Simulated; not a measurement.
# AlClH2SSi: rigid scan of one bond length in Python

Wanted for AlClH2SSi: a rigid scan of one bond length. SMILES: Cl[SiH]1[AlH][S]1.

Program: the Python package of the program. Level of theory: r2SCAN/6-31G*. These are calculated values, not measurements.

### Step 1. The structure

Bond lengths: Cl1–Si2 2.057 Å, Si2–Al3 2.321 Å, Si2–S4 2.165 Å, Al3–S4 2.301 Å, Si2–H5 1.478 Å, Al3–H6 1.628 Å. Angles: Cl1–Si2–Al3 112.7°, Cl1–Si2–S4 111.6°, Cl1–Si2–H5 120.6°, Al3–Si2–S4 61.6°, Al3–Si2–H5 123.1°, S4–Si2–H5 111.3°, Si2–Al3–S4 55.8°, Si2–Al3–H6 134.1°, S4–Al3–H6 145.4°, Si2–S4–Al3 62.5°.

alclh2ssi.xyz, read by the script:

```xyz
6

Cl   -2.43360   -0.37640   -0.68050
Si   -0.48160    0.27120   -0.67140
Al    0.67490   -0.39230    1.22870
S     0.90730   -1.38110   -0.83650
H    -0.06210    1.41120   -1.51390
H     1.43720    0.40350    2.42750
```

### Step 2. The script

Contents of scan_alclh2ssi.py:

```python
import dft as az
import matplotlib.pyplot as plt
import numpy as np

alclh2ssi = az.Crystal.molecule_from_extxyz("alclh2ssi.xyz")

symbols = [site.symbol for site in alclh2ssi.cartesian_sites]
start = np.array([site.position_ang for site in alclh2ssi.cartesian_sites])
axis = (start[5] - start[2]) / np.linalg.norm(start[5] - start[2])
moving = [5]
lengths, energies = [1.433, 1.498, 1.563, 1.628, 1.693, 1.759, 1.824, 1.921], []
for length in lengths:
    xyz = start.copy()
    xyz[moving] += (length - np.linalg.norm(start[5] - start[2])) * axis
    point = az.Crystal.molecule()
    for symbol, place in zip(symbols, xyz):
        point = point.atom(symbol, place.tolist())
    setup = (
        point.calculation()
        .basis(gaussian="6-31G*")
        .functional("r2scan")
    )
    rep = setup.run().report
    energies.append(rep["free_energy_ev"])
    print(f"r = {length:6.3f} A  E = {energies[-1]:.5f} eV  <S^2> = {abs(rep['mean_field']['state']['spin_squared']):.3f}")

fit = np.polynomial.Polynomial.fit(lengths, np.array(energies) - min(energies), 4).convert()
roots = [r.real for r in fit.deriv().roots() if abs(r.imag) < 1e-9 and fit.deriv(2)(r.real) > 0]
r_e = min(roots, key=lambda r: abs(r - lengths[int(np.argmin(energies))]))
print(f"minimum of the fit at {r_e:.4f} A, force constant {fit.deriv(2)(r_e):.2f} eV/A^2")
plt.figure(figsize=(4.5, 3))
plt.plot(lengths, np.array(energies) - min(energies), "o-")
plt.xlabel("bond length (A)")
plt.ylabel("E - E(min) (eV)")
plt.tight_layout()
plt.savefig("scan.png", dpi=100)
```

### Step 3. The calls as engine input

The engine receives this input (first run):

```yaml
crystal:
  periodic: [false, false, false]
  atoms:
    - { symbol: Cl, position_ang: [-2.4336, -0.3764, -0.6805] }
    - { symbol: Si, position_ang: [-0.4816, 0.2712, -0.6714] }
    - { symbol: Al, position_ang: [0.6749, -0.3923, 1.2287] }
    - { symbol: S, position_ang: [0.9073, -1.3811, -0.8365] }
    - { symbol: H, position_ang: [-0.0621, 1.4112, -1.5139] }
    - { symbol: H, position_ang: [1.3457487675148838, 0.3080298559469298, 2.2836829496219897] }
basis:
  gaussian:
    orbitals: "6-31G*"
hamiltonian:
  xc: r2scan
```

### Step 4. Launch

Launch:

```console
> python scan_alclh2ssi.py
```

The program printed:

```text
r =  1.433 A  E = -37861.72288 eV  <S^2> = 0.000
r =  1.498 A  E = -37861.85672 eV  <S^2> = 0.000
r =  1.563 A  E = -37861.90970 eV  <S^2> = 0.000
r =  1.628 A  E = -37861.90034 eV  <S^2> = 0.000
r =  1.693 A  E = -37861.84339 eV  <S^2> = 0.000
r =  1.759 A  E = -37861.74892 eV  <S^2> = 0.000
r =  1.824 A  E = -37861.62925 eV  <S^2> = 0.000
r =  1.921 A  E = -37861.41728 eV  <S^2> = 0.000
minimum of the fit at 1.5839 A, force constant 13.59 eV/A^2
```

Run time: 43 s. Hardware: 1 thread of Arm Neoverse V2, shared host; peak memory 0.24 GiB.

### Step 5. Inputs of later runs

The engine's inputs for some of the other runs:

Run 4, against run 1:

```diff
@@ -9 +9 @@
-    - { symbol: H, position_ang: [1.3457487675148838, 0.3080298559469298, 2.2836829496219897] }
+    - { symbol: H, position_ang: [1.4370366319010683, 0.4033294525342649, 2.427243085823168] }
```

Run 6, against run 1:

```diff
@@ -9 +9 @@
-    - { symbol: H, position_ang: [1.3457487675148838, 0.3080298559469298, 2.2836829496219897] }
+    - { symbol: H, position_ang: [1.4983633510528127, 0.46735123280575674, 2.5236860491172926] }
```

Run 7, against run 1:

```diff
@@ -9 +9 @@
-    - { symbol: H, position_ang: [1.3457487675148838, 0.3080298559469298, 2.2836829496219897] }
+    - { symbol: H, position_ang: [1.528792639181541, 0.4991177650015352, 2.5715394278510186] }
```

### Step 6. The runs side by side

The 8 runs, in the order started:

```csv
run,distance (Å),energy from run 3 (eV),SCF cycles,CPU time (s)
1,1.43,0.1868,16,5.2
2,1.50,0.0530,16,5.3
3,1.56,0.0000,16,5.3
4,1.63,0.0094,16,5.2
5,1.69,0.0663,16,5.1
6,1.76,0.1608,16,5.2
7,1.82,0.2804,16,5.2
8,1.92,0.4924,16,5.2
```

### Step 7. Results

| quantity | value |
| --- | --- |
| bond length at the fit's minimum | 1.5839 Å |
| runs compared | 8 |
| range of energy | 0.492 eV |
| lowest point, distance (Å) | 1.56 |

**Reading.** The lowest point, at 1.56, lies inside the range. The ends stand 0.187 and 0.492 eV above it. Caveats:
- The rest of the molecule is held rigid at a force-field or estimated start geometry, and the basis set is modest; single-reference methods fail as a bond breaks.
- The orbitals are restricted, so S² is zero by construction.
